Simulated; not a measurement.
# CCl2F2: one candidate structure, part 4 of 4

Aim: relax CCl2F2 from this start, SrFe2As2 type (Fmmm, No. 69), and see where it ends.

DFT PBE, scalar-relativistic, plane waves, PAW.

**5. Relaxing cell and atoms (candidate A)**

File input.yaml:

```yaml
crystal:
  lattice:
    - [0.0, 3.4550273473, 7.6955932116]
    - [2.0709039835, 0.0, 7.6955932116]
    - [2.0709039835, 3.4550273473, 0.0]
  atoms:
    - { symbol: C, position: [0.0, 0.0, 0.0], spin: 0.63 }
    - { symbol: Cl, position: [0.75, 0.75, 0.75] }
    - { symbol: Cl, position: [0.25, 0.25, 0.25] }
    - { symbol: F, position: [0.4261164654, 0.4261164654, 0.5738835346], spin: -0.26 }
    - { symbol: F, position: [0.5738835346, 0.5738835346, 0.4261164654], spin: -0.26 }
basis:
  ecutwfc: 420
kpoints:
  mp_grid: { grid: [12, 12, 12] }
hamiltonian:
  xc: pbe
scf:
  occupations: { method: gaussian, width: 0.1 }
output:
  forces: true
  stress: true
  eigenvalues: true
  populations: true
magnetization:
  spin_polarized: true
relax:
  adjacent_minimum: "off"
  f_tol: 0.01
  max_steps: 80
  cell: { stress_tol: 0.05 }
```

The run is started by

```sh
$ dft run input.yaml --threads 1 --pin off --max-ram 2560MiB --backend cpu --events-out ev --progress --plain --runs-dir out
```

The program printed:

```text
Warning: RAYON_NUM_THREADS=1 ignored (pool sized by the plan → 1); use --threads N
basis.fft_grid_basis auto: the FFT boxes are laid along the combinations [[1, -1, 0], [0, 1, 0], [0, 0, 1]] of the cell's own vectors, 4.028, 7.969 and 4.028 Å long. The dense box has 27×54×27 points. Along the cell's own vectors, as sized, it would have 60×54×27, 2.22 times as many. basis.fft_grid_basis: typed keeps the cell's own vectors: state it where this run's energies or levels are differenced outside the engine with another run's, or held beside a run that keeps those vectors.
Engine: dft, aarch64-unknown-linux-gnu
Pseudopotentials: kind: paw
Pseudopotential: C, paw, valence charge 4, recommended cutoff 420 eV (normal), C.paw
Pseudopotential: Cl, paw, valence charge 7, recommended cutoff 420 eV (normal), Cl.paw
Pseudopotential: F, paw, valence charge 7, recommended cutoff 420 eV (normal), F.paw
Functional definition: PBE
  parameter kappa = 0.804
  parameter beta = 0.06672455060314922
  exchange = pbe_x(kappa = kappa, mu = beta*pi^2/3)
  correlation = pbe_c(beta = beta)
Crystal: 5 atoms, lattice volume = 110.124 Å³
Basis set: ecut = 420 eV, 2161 PW (Γ), FFT grids on a1−a2, a2, a3, exchange–correlation on 54×108×54 points (8 copies of the dense FFT grid, shifted against one another)
Bands: 22, of which v1, the nominal top of the filled ones, is band 16 counted from 1 (15 counted from 0)
Symmetry: 8 space group operations
Space group: Fmmm (ITA 69), of the structure as read, at distance tolerance 4.8e-5 Å
Magnetic group: BNS 69.521 (UNI 619), of the structure as read, at distance tolerance 4.8e-5 Å
k-points: 280 of 1728
Non-local potential: C, projectors of the file, l = 0: 2, l = 1: 2, l = 2: 1
Non-local potential: Cl, projectors of the file, l = 0: 2, l = 1: 2, l = 2: 2
Non-local potential: F, projectors of the file, l = 0: 2, l = 1: 2, l = 2: 1
PAW form: soft (Blöchl's): semilocal exchange-correlation on the pseudo side does not see the compensation charge
PAW one-centre angular grid: C, 110 points (default); XC on 64 Gauss nodes
PAW one-centre angular grid: Cl, 110 points (default); XC on 64 Gauss nodes
PAW one-centre angular grid: F, 110 points (default); XC on 64 Gauss nodes
Starting moments: Σ|m| = 1.15 μB on 3 of 5 sites
Initial wavefunctions: pseudopotential atomic-orbital guess
Functional: x = pbe(κ = 0.804, μ = 0.2195149727645171), c = pbe(β = 0.06672455060314922)
SCF iter   1: F=—  HF=-4015.081046 eV  |F-HF|=—  |Δ(HF+E_count)|=         —  Δρ=3.27e-2 (↑3.27e-2 ↓2.09e-2)  dr2=3.97e0  dr2_m=9.94e-2  M=-0.031 μB ∫|m|=0.459 μB  β_m=0.30  ethr=3.10e-3  ⟨swp⟩=6.2  Hψ=62628  notcnv=0
preconditioner: auto → Resta (q_TF=auto, 2.220 Å⁻¹)  ε∞=4.3  [insulator: Δε(μ)=0.160 eV  Ē_g=11.024 eV  σ=0.100 eV  W_gap=0.52  n_scr=26 (ndim 8)  ℏωp=20.0 eV  f_vac=0.149  D(μ)=1.46/eV (n_scr^D=2)  ε∞_Penn≈4.3]
spin=Collinear: Resta preconditioning applied to the charge; magnetization (m = ρ↑ − ρ↓) channel mixes plain (no charge-response kernel on spin).
SCF iter   2: F=—  HF=-4014.740108 eV  |F-HF|=—  |Δ(HF+E_count)|=   3.41e-1  Δρ=4.28e-2 (↑4.28e-2 ↓1.94e-2)  dr2=3.55e0  dr2_m=3.30e-1  M=0.397 μB ∫|m|=1.637 μB  β_m=1.00  ethr=3.10e-3  ⟨swp⟩=2.0  Hψ=23783  notcnv=0  defer=688
preconditioner: auto → none  [metal: Δε(μ)=0.002 eV  Ē_g=10.604 eV  σ=0.100 eV  W_gap=0.01  n_scr=26 (ndim 8)  ℏωp=20.0 eV  f_vac=0.150  D(μ)=7.92/eV (n_scr^D=84)]
SCF iter   3: F=—  HF=-4014.643512 eV  |F-HF|=—  |Δ(HF+E_count)|=   9.66e-2  Δρ=2.53e-2 (↑2.53e-2 ↓9.38e-3)  dr2=1.22e0  dr2_m=1.59e-1  M=0.514 μB ∫|m|=1.043 μB  β_m=0.30  ethr=3.10e-3  ⟨swp⟩=2.1  Hψ=23068  notcnv=0  defer=505
SCF iter   4: F=—  HF=-4014.835346 eV  |F-HF|=—  |Δ(HF+E_count)|=   1.92e-1  Δρ=4.34e-2 (↑4.34e-2 ↓1.48e-2)  dr2=5.21e0  dr2_m=3.40e-1  M=-0.428 μB ∫|m|=1.719 μB  β_m=0.30  ethr=3.10e-3  ⟨swp⟩=2.3  Hψ=17861  notcnv=0  defer=473
SCF iter   5: F=—  HF=-4014.580785 eV  |F-HF|=—  |Δ(HF+E_count)|=   2.55e-1  Δρ=1.76e-2 (↑1.76e-2 ↓5.08e-3)  dr2=4.03e-1  dr2_m=9.75e-2  M=0.232 μB ∫|m|=1.040 μB  β_m=0.30  ethr=3.10e-3  ⟨swp⟩=2.0  Hψ=18464  notcnv=0  defer=576
SCF iter   6: F=—  HF=-4014.571219 eV  |F-HF|=—  |Δ(HF+E_count)|=   9.57e-3  Δρ=7.97e-3 (↑7.97e-3 ↓2.75e-3)  dr2=9.68e-2  dr2_m=2.48e-2  M=0.333 μB ∫|m|=1.272 μB  β_m=0.30  ethr=1.26e-3  ⟨swp⟩=1.5  Hψ=14168  notcnv=0  defer=639
SCF iter   7: F=—  HF=-4014.580804 eV  |F-HF|=—  |Δ(HF+E_count)|=   9.58e-3  Δρ=7.55e-3 (↑7.55e-3 ↓3.07e-3)  dr2=1.83e-1  dr2_m=8.23e-3  M=0.106 μB ∫|m|=1.394 μB  β_m=0.30  ethr=3.02e-4  ⟨swp⟩=1.0  Hψ=12917  notcnv=0  defer=643
SCF iter   8: F=—  HF=-4014.576823 eV  |F-HF|=—  |Δ(HF+E_count)|=   3.98e-3  Δρ=3.10e-3 (↑3.10e-3 ↓2.54e-3)  dr2=6.55e-2  dr2_m=7.36e-4  M=0.149 μB ∫|m|=1.349 μB  β_m=0.30  ethr=3.02e-4  ⟨swp⟩=1.0  Hψ=15254  notcnv=0  defer=621
SCF iter   9: F=—  HF=-4014.575274 eV  |F-HF|=—  |Δ(HF+E_count)|=   1.55e-3  Δρ=3.45e-3 (↑3.45e-3 ↓1.93e-3)  dr2=9.42e-3  dr2_m=6.92e-3  M=0.257 μB ∫|m|=1.306 μB  β_m=0.30  ethr=2.05e-4  ⟨swp⟩=1.0  Hψ=11878  notcnv=0  defer=621
SCF iter  10: F=—  HF=-4014.576702 eV  |F-HF|=—  |Δ(HF+E_count)|=   1.43e-3  Δρ=2.57e-3 (↑2.57e-3 ↓1.31e-3)  dr2=5.86e-3  dr2_m=3.59e-3  M=0.249 μB ∫|m|=1.307 μB  β_m=0.30  ethr=2.94e-5  ⟨swp⟩=1.0  Hψ=11834  notcnv=0  defer=621
SCF iter  11: F=—  HF=-4014.578576 eV  |F-HF|=—  |Δ(HF+E_count)|=   1.87e-3  Δρ=2.31e-3 (↑2.31e-3 ↓1.64e-3)  dr2=3.27e-2  dr2_m=5.42e-4  M=0.166 μB ∫|m|=1.326 μB  β_m=0.30  ethr=1.83e-5  ⟨swp⟩=1.0  Hψ=11698  notcnv=0  defer=621
SCF iter  12: F=—  HF=-4014.577406 eV  |F-HF|=—  |Δ(HF+E_count)|=   1.17e-3  Δρ=1.44e-3 (↑1.44e-3 ↓1.04e-3)  dr2=3.80e-4  dr2_m=1.55e-3  M=0.226 μB ∫|m|=1.305 μB  β_m=0.30  ethr=1.83e-5  ⟨swp⟩=1.0  Hψ=12578  notcnv=0  defer=621
SCF iter  13: F=—  HF=-4014.577900 eV  |F-HF|=—  |Δ(HF+E_count)|=   4.94e-4  Δρ=1.69e-3 (↑1.69e-3 ↓7.59e-4)  dr2=2.11e-3  dr2_m=1.47e-3  M=0.232 μB ∫|m|=1.299 μB  β_m=0.30  ethr=1.19e-6  ⟨swp⟩=1.5  Hψ=13436  notcnv=0  defer=621
Mixer restart at iter 13: flushing history
spin-set hold released at iteration 13 (site moments contracting): the magnetisation degrees of freedom join the quasi-Newton model from the next iteration; the mixer history was flushed
SCF iter  14: F=—  HF=-4014.580802 eV  |F-HF|=—  |Δ(HF+E_count)|=   2.90e-3  Δρ=4.41e-3 (↑4.41e-3 ↓1.68e-3)  dr2=6.67e-2  dr2_m=3.15e-3  M=0.137 μB ∫|m|=1.351 μB  β_m=0.11  ethr=1.19e-6  ⟨swp⟩=2.0  Hψ=20707  notcnv=0  defer=621  recentre
SCF iter  15: F=—  HF=-4014.578039 eV  |F-HF|=—  |Δ(HF+E_count)|=   2.76e-3  Δρ=1.76e-3 (↑1.76e-3 ↓6.70e-4)  dr2=2.54e-3  dr2_m=1.44e-3  M=0.231 μB ∫|m|=1.296 μB  β_m=0.02  ethr=1.19e-6  ⟨swp⟩=2.0  Hψ=23168  notcnv=0  defer=621
SCF iter  16: F=—  HF=-4014.578007 eV  |F-HF|=—  |Δ(HF+E_count)|=   3.24e-5  Δρ=7.31e-4 (↑6.98e-4 ↓7.31e-4)  dr2=1.08e-4  dr2_m=4.88e-4  M=0.215 μB ∫|m|=1.311 μB  β_m=0.01  ethr=1.19e-6  ⟨swp⟩=1.0  Hψ=11925  notcnv=0  defer=621
SCF iter  17: F=—  HF=-4014.578157 eV  |F-HF|=—  |Δ(HF+E_count)|=   1.50e-4  Δρ=6.27e-4 (↑6.08e-4 ↓6.27e-4)  dr2=4.87e-5  dr2_m=3.71e-4  M=0.212 μB ∫|m|=1.309 μB  β_m=0.05  ethr=3.38e-7  ⟨swp⟩=1.5  Hψ=11970  notcnv=0  defer=621
SCF iter  18: F=—  HF=-4014.578368 eV  |F-HF|=—  |Δ(HF+E_count)|=   2.11e-4  Δρ=4.45e-4 (↑4.45e-4 ↓4.34e-4)  dr2=2.20e-4  dr2_m=1.60e-4  M=0.209 μB ∫|m|=1.307 μB  β_m=0.15  ethr=1.52e-7  ⟨swp⟩=2.0  Hψ=20037  notcnv=0  defer=621
SCF iter  19: F=—  HF=-4014.578796 eV  |F-HF|=—  |Δ(HF+E_count)|=   4.28e-4  Δρ=3.11e-4 (↑3.11e-4 ↓2.33e-4)  dr2=1.10e-4  dr2_m=6.97e-5  M=0.192 μB ∫|m|=1.316 μB  β_m=0.44  ethr=1.52e-7  ⟨swp⟩=2.2  Hψ=21373  notcnv=0  defer=621
SCF iter  20: F=—  HF=-4014.578905 eV  |F-HF|=—  |Δ(HF+E_count)|=   1.09e-4  Δρ=1.90e-4 (↑1.74e-4 ↓1.90e-4)  dr2=3.47e-5  dr2_m=2.70e-5  M=0.171 μB ∫|m|=1.323 μB  β_m=0.70  ethr=1.52e-7  ⟨swp⟩=2.0  Hψ=19934  notcnv=0  defer=621
SCF iter  21: F=—  HF=-4014.578937 eV  |F-HF|=—  |Δ(HF+E_count)|=   3.18e-5  Δρ=1.70e-4 (↑1.70e-4 ↓1.40e-4)  dr2=4.00e-5  dr2_m=2.00e-5  M=0.161 μB ∫|m|=1.334 μB  β_m=0.85  ethr=1.09e-7  ⟨swp⟩=2.0  Hψ=19103  notcnv=0  defer=621
SCF iter  22: F=—  HF=-4014.579001 eV  |F-HF|=—  |Δ(HF+E_count)|=   6.37e-5  Δρ=2.84e-4 (↑2.84e-4 ↓4.77e-5)  dr2=2.33e-4  dr2_m=2.30e-5  M=0.148 μB ∫|m|=1.353 μB  β_m=0.38  ethr=1.09e-7  ⟨swp⟩=2.0  Hψ=18931  notcnv=0  defer=621  recentre
SCF iter  23: F=—  HF=-4014.578982 eV  |F-HF|=—  |Δ(HF+E_count)|=   1.82e-5  Δρ=1.19e-4 (↑1.19e-4 ↓1.09e-4)  dr2=5.36e-6  dr2_m=1.15e-5  M=0.147 μB ∫|m|=1.345 μB  β_m=0.78  ethr=1.09e-7  ⟨swp⟩=1.1  Hψ=11935  notcnv=0  defer=621
SCF iter  24: F=—  HF=-4014.579033 eV  |F-HF|=—  |Δ(HF+E_count)|=   5.09e-5  Δρ=1.84e-4 (↑1.84e-4 ↓7.17e-5)  dr2=4.12e-5  dr2_m=1.07e-5  M=0.127 μB ∫|m|=1.369 μB  β_m=0.75  ethr=1.68e-8  ⟨swp⟩=3.1  Hψ=25391  notcnv=0  defer=621  recentre
SCF iter  25: F=—  HF=-4014.579026 eV  |F-HF|=—  |Δ(HF+E_count)|=   7.13e-6  Δρ=1.15e-4 (↑1.15e-4 ↓6.67e-5)  dr2=1.95e-5  dr2_m=4.91e-6  M=0.132 μB ∫|m|=1.361 μB  β_m=0.51  ethr=1.68e-8  ⟨swp⟩=2.1  Hψ=20715  notcnv=0  defer=621
SCF iter  26: F=—  HF=-4014.579039 eV  |F-HF|=—  |Δ(HF+E_count)|=   1.32e-5  Δρ=3.38e-5 (↑3.38e-5 ↓6.93e-6)  dr2=3.33e-6  dr2_m=3.71e-7  M=0.121 μB ∫|m|=1.377 μB  β_m=0.54  ethr=1.68e-8  ⟨swp⟩=3.0  Hψ=22417  notcnv=0  defer=621
SCF iter  27: F=—  HF=-4014.579039 eV  |F-HF|=—  |Δ(HF+E_count)|=   1.03e-7  Δρ=1.60e-5 (↑1.60e-5 ↓4.12e-6)  dr2=8.19e-7  dr2_m=8.06e-8  M=0.119 μB ∫|m|=1.378 μB  β_m=0.77  ethr=1.04e-8  ⟨swp⟩=1.0  Hψ=11748  notcnv=0  defer=621
SCF iter  28: F=—  HF=-4014.579039 eV  |F-HF|=—  |Δ(HF+E_count)|=   1.47e-8  Δρ=4.47e-6 (↑4.47e-6 ↓1.16e-6)  dr2=2.43e-8  dr2_m=5.90e-9  M=0.119 μB ∫|m|=1.378 μB  β_m=0.74  ethr=3.13e-10  ⟨swp⟩=6.9  Hψ=52760  notcnv=0
iter 29 did not close the SCF: its close was put off until two iterations running show no level that it waits for move by more than its bar (scf_convergence_deferred on its scf_iter line)
SCF iter  29: F=-4014.579039 eV  HF=-4014.579039 eV  |F-HF|=4.84e-9  |Δ(HF+E_count)|=   5.02e-9  Δρ=2.02e-6 (↑2.02e-6 ↓2.22e-7)  dr2=6.16e-9  dr2_m=1.02e-9  M=0.119 μB ∫|m|=1.378 μB  β_m=0.87  ethr=7.58e-11  ⟨swp⟩=4.0  Hψ=32680  notcnv=0
SCF iter  30: F=-4014.579039 eV  HF=-4014.579039 eV  |F-HF|=1.30e-9  |Δ(HF+E_count)|=  1.01e-10  Δρ=1.09e-6 (↑1.09e-6 ↓2.46e-7)  dr2=1.53e-9  dr2_m=2.55e-10  M=0.119 μB ∫|m|=1.378 μB  ethr=1.92e-11  ⟨swp⟩=1.0  Hψ=26265  notcnv=0
SCF 1 converged in 30 iterations: F = -4014.579039 eV  dr2 = 1.53e-9
relax step   1: F+E_penalty+E_count = -4014.57903946 eV  Δ(F+E_penalty+E_count) = +0.000e0 eV  max|allowed force component| = 3.864e-2 eV/Å  Δτ_max = 0.0000 Å  P = -0.374 GPa  Ω = 110.124 Å³  (30 SCF iters, dr2 threshold 1.00e-7 eV, accepted)
[... from here on, the SCF cycles and remarks between the steps are left out ...]
relax step   2: F+E_penalty+E_count = -4014.58348865 eV  Δ(F+E_penalty+E_count) = -4.449e-3 eV  max|allowed force component| = 4.361e-2 eV/Å  Δτ_max = 0.0062 Å  P = -0.204 GPa  Ω = 109.951 Å³  energy of the carried Pulay correction = +2.895e-4 eV  (15 SCF iters, dr2 threshold 5.00e-7 eV, accepted)
relax step   3: F+E_penalty+E_count = -4014.58606590 eV  Δ(F+E_penalty+E_count) = -2.577e-3 eV  max|allowed force component| = 8.182e-2 eV/Å  Δτ_max = 0.0387 Å  P = -0.088 GPa  Ω = 109.208 Å³  energy of the carried Pulay correction = +1.536e-3 eV  (19 SCF iters, dr2 threshold 5.00e-7 eV, accepted)
relax step   4: F+E_penalty+E_count = -4014.58754112 eV  Δ(F+E_penalty+E_count) = -1.475e-3 eV  max|allowed force component| = 1.223e-2 eV/Å  Δτ_max = 0.0202 Å  P = -0.001 GPa  Ω = 109.246 Å³  energy of the carried Pulay correction = +1.473e-3 eV  (18 SCF iters, dr2 threshold 4.18e-7 eV, accepted)
relax step   5: F+E_penalty+E_count = -4014.58773798 eV  Δ(F+E_penalty+E_count) = -1.969e-4 eV  max|allowed force component| = 1.219e-3 eV/Å  Δτ_max = 0.0034 Å  P = -0.004 GPa  Ω = 109.158 Å³  energy of the carried Pulay correction = +1.621e-3 eV  (13 SCF iters, dr2 threshold 9.35e-9 eV, accepted)
relax step   6: F+E_penalty+E_count = -4014.58659282 eV  Δ(F+E_penalty+E_count) = +1.145e-3 eV  max|allowed force component| = 1.584e-3 eV/Å  Δτ_max = 0.0000 Å  P = -0.028 GPa  Ω = 109.158 Å³  stress off target by 8.70e-2 GPa  SCF on the basis re-selected at this cell (its energy is not comparable with the rows above)  (15 SCF iters)
relax step   7: F+E_penalty+E_count = -4014.58675331 eV  Δ(F+E_penalty+E_count) = -1.605e-4 eV  max|allowed force component| = 1.345e-3 eV/Å  Δτ_max = 0.0028 Å  P = +0.012 GPa  Ω = 109.072 Å³  energy of the carried Pulay correction = +1.201e-4 eV  (11 SCF iters, dr2 threshold 1.89e-8 eV, accepted)
relax step   8: F+E_penalty+E_count = -4014.58663046 eV  Δ(F+E_penalty+E_count) = +1.229e-4 eV  max|allowed force component| = 1.199e-3 eV/Å  Δτ_max = 0.0000 Å  P = +0.011 GPa  Ω = 109.072 Å³  stress off target by 1.70e-2 GPa  SCF on the basis re-selected at this cell (its energy is not comparable with the rows above)  (9 SCF iters)
basis re-selected at this cell: Δ(F+E_penalty+E_count) = +1.229e-4 eV, ΔP = -0.001 GPa vs the last step (what re-selecting the basis moved, of the pressure what is left beyond the Pulay correction that the steps carried, after the strain that the cell walked since its last selection, with what the two solves' SCF thresholds leave and, on support functions, any second-order correction that the steps lacked; it is no measure of the basis error at this ecutwfc). This SCF's stress stands 1.70e-2 GPa from its target on what of the cell is left free (relax.cell.stress_tol is 5.00e-2 GPa) and its largest allowed force component is 1.20e-3 eV/Å (relax.f_tol is 1.00e-2 eV/Å): within both
SCF converged after 9 iterations
Magnetization: 0.1433 μB (16.0716 up, 15.9284 down)
Absolute magnetization: 1.1373 μB (∫|ρ↑−ρ↓|, with the PAW one-centre terms)
Spin contamination: 0.2316 ħ² per cell (⟨S²⟩ above its minimum at these occupations)
Per-site moments (μB) at R_I (Å): [(0.48389078269641644, 0.9714944776376824), (-0.05100464498063943, 0.8438420121650875), (-0.05100464498063948, 0.8438420121650875), (-0.16598144696769285, 0.9627713717922648), (-0.1659814469676928, 0.9627713717922648)]
Free energy (F): -4014.586630 eV
Harris-Foulkes:  -4014.586630 eV  (|F-HF|=2.12e-10)
Internal energy: -4014.559263 eV  (E = F + TS)
E sigma→0 (E₀):  -4014.572947 eV
Entropy (-TS):   -0.027368 eV (-5.474 meV/atom)
Fermi energy:    -0.565584 eV
--- Per-component energies (eV) ---
  E_band       = -227.219531
  E_kinetic    = 792.033401
  E_local      = -2141.609647  (includes V_loc(G=0)·N_el)
  E_nonlocal   = 234.638699
  E_hartree    = 753.528075
  E_xc         = -411.942253
  E_vxc        = -494.495695  (∫ρ·V_xc dr)
  E_paw        = -1812.597045  (= ΣΔE_a)
  E_vpaw       = -124.846547  (= ΣTr[D̂ρ^β])
  E_aug_tail   = 0.004226  (compensation charges beyond the density's cutoff)
  E_ewald      = -1428.614718
  E_smearing   = -0.027368  (= −TS)
  E_closure    = -0.000000  (closes the sum)
  Σ components = -4014.586630   (vs F -4014.586630, Δ=0.00e0)
--- Forces (eV/Å), atoms counted from 1 ---
  atom   1  C     -0.00000000     0.00000000     0.00000000
  atom   2  Cl     0.00000000    -0.00000000     0.00000000
  atom   3  Cl     0.00000000     0.00000000     0.00000000
  atom   4  F      0.00000000     0.00000000    -0.00119869
  atom   5  F     -0.00000000     0.00000000     0.00119869
  max |Σ_I F_I| component: 5.72e-30 eV/Å
--- Stress (GPa, compression-positive) ---
        0.017023       0.000000       0.000000
        0.000000       0.016009       0.000000
        0.000000       0.000000      -0.000620
  P = ⅓ Tr σ = 0.0108 GPa (0.108 kbar)
--- Band table (eV; the first three rows and the last of 560) ---
  k-point 0 ↑: bands = ["-20.5377", "-20.0839", "-19.0105", "-11.9602", "-9.9203", "-9.0789", "-5.2058", "-4.3362", "-3.1893", "-2.1994", "-1.8052", "-1.7769", "-1.2509", "-1.0897", "-0.7941", "-0.3395", "-0.2944", "-0.1482", "1.9218", "5.6113", "6.7842", "7.3566"]
  k-point 1 ↑: bands = ["-20.5347", "-20.0827", "-18.9522", "-12.5263", "-9.2665", "-9.1002", "-5.1536", "-4.3252", "-3.1690", "-2.1522", "-1.9317", "-1.7806", "-1.2589", "-1.2428", "-0.7401", "-0.5029", "-0.3115", "-0.0464", "1.8680", "5.5562", "6.9813", "7.0750"]
  k-point 2 ↑: bands = ["-20.5267", "-20.0795", "-18.7777", "-13.5014", "-9.1573", "-8.0283", "-4.9979", "-4.2877", "-3.1098", "-2.2018", "-2.0275", "-1.7936", "-1.6300", "-1.2711", "-0.8937", "-0.6727", "-0.3994", "0.2175", "1.7235", "4.8402", "6.7519", "7.8733"]
  k-point 279 ↓: bands = ["-20.8163", "-20.3844", "-19.0707", "-12.0612", "-9.9379", "-8.1237", "-5.3542", "-4.3818", "-3.2670", "-2.3164", "-2.0310", "-1.9219", "-1.4896", "-1.1823", "-1.1181", "-0.5033", "0.2795", "1.3750", "2.2283", "5.8293", "6.7549", "7.3097"]
--- Relaxed structure (6 steps of the walk, 6 accepted, 2 SCFs on fresh bases) ---
  F+E_penalty+E_count = -4014.58663046 eV   max|allowed force component| = 1.199e-3 eV/Å   (the final SCF, on the basis selected at the relaxed cell)
  cell:  # Å, volume = 109.0718 Å³
    - [1.6391989304618548e-32, 3.4672532265981038, 7.688821414813606]
    - [2.045677605248697, 1.1357387313745378e-18, 7.688821414813606]
    - [2.045677605248697, 3.4672532265981038, 5.099033002903557e-19]
  atoms:
    - { symbol: C, position: [-3.381266579999268e-20, -3.3812665799992524e-20, 3.381266579999253e-20] }
    - { symbol: Cl, position: [0.7500000000000001, 0.7500000000000001, 0.7499999999999999] }
    - { symbol: Cl, position: [0.25, 0.25, 0.25] }
    - { symbol: F, position: [0.4241108916950483, 0.4241108916950485, 0.5758891083049515] }
    - { symbol: F, position: [0.5758891083049515, 0.5758891083049518, 0.42411089169504823] }
--- Löwdin populations: 5 sites ---
  site symbol       q [e]    m [muB]
     0      C      3.5157     0.6391
     1     Cl      6.7741    -0.0765
     2     Cl      6.7741    -0.0765
     3      F      7.3676    -0.1763
     4      F      7.3676    -0.1763
  spilling = 0.006281 (of n_electrons = 32.000000)
```

Wall time 16 min (1 thread of Arm Neoverse V2, shared host); peak memory 1.1 GiB.

Relaxation path:

```csv
step,energy from step 1 (eV/cell),largest force component (eV/Å),pressure (GPa),volume (Å³)
1,0.0000,0.0386,-0.37,110.12
2,-0.0044,0.0436,-0.20,109.95
3,-0.0070,0.0818,-0.09,109.21
4,-0.0085,0.0122,0.00,109.25
5,-0.0087,0.0012,0.00,109.16
6,-0.0076,0.0016,-0.03,109.16
7,-0.0077,0.0013,0.01,109.07
8,-0.0076,0.0012,0.01,109.07
```

Step 1 is the start. Steps 6, 8 each repeat the geometry before them on a plane-wave basis chosen anew, so the energy can jump there without any move.

Lengths and angles in the start's conventional setting:

|  | before | after | change |
| --- | --- | --- | --- |
| a (Å) | 4.142 | 4.091 | -1.2 % |
| b (Å) | 6.910 | 6.935 | +0.4 % |
| c (Å) | 15.391 | 15.378 | -0.1 % |
| volume (Å³/atom) | 22.02 | 21.81 | -1.0 % |
| shortest distance (Å) | 2.071 | 2.046 | -1.2 % |
| space group (0.01 Å) | Fmmm | Fmmm | same |

Forces and stress were held to the start's 8 operations: a distortion of lower symmetry was not tested.

Site by site:

```
atom  moment in the atom's sphere (μB)  Löwdin electrons
  C1                              0.48              3.52
 Cl2                             -0.05              6.77
 Cl3                             -0.05              6.77
  F4                             -0.17              7.37
  F5                             -0.17              7.37
```

The Löwdin counts miss 0.20 of the 32 electrons, which the atomic orbitals do not span, so they are no charges.

**6. Results**

What follows sums up all 4 parts.

Formation energies count from the elements, computed with the same settings in runs not shown here.

Rows marked E are candidates relaxed earlier by the same steps.

```
candidate                            start  space group at the end  atoms  volume (Å³/atom)  energy above the lowest (meV/atom)  gap on the mesh (eV)  formation energy (eV/atom)  largest moment (μB)
       E2   Mn2ZnAs2 type (P-3m1, No. 164)                   P-3m1      5             19.47                                 0.0                  0.00                      +0.660                 0.00
        A     SrFe2As2 type (Fmmm, No. 69)                    Fmmm      5             21.81                               629.6                  0.00                      +1.289                 0.48
       E1  ThCr2Si2 type (I4/mmm, No. 139)                  I4/mmm      5             18.02                               718.3                  0.00                      +1.378                 0.00
```

E2 (P-3m1) is lowest, 630 meV/atom under A. The ranking holds among these candidates alone. The lowest formation energy here, +0.66 eV/atom, is positive, so the elements lie lower than the structures tried; another structure of the compound can lie lower.
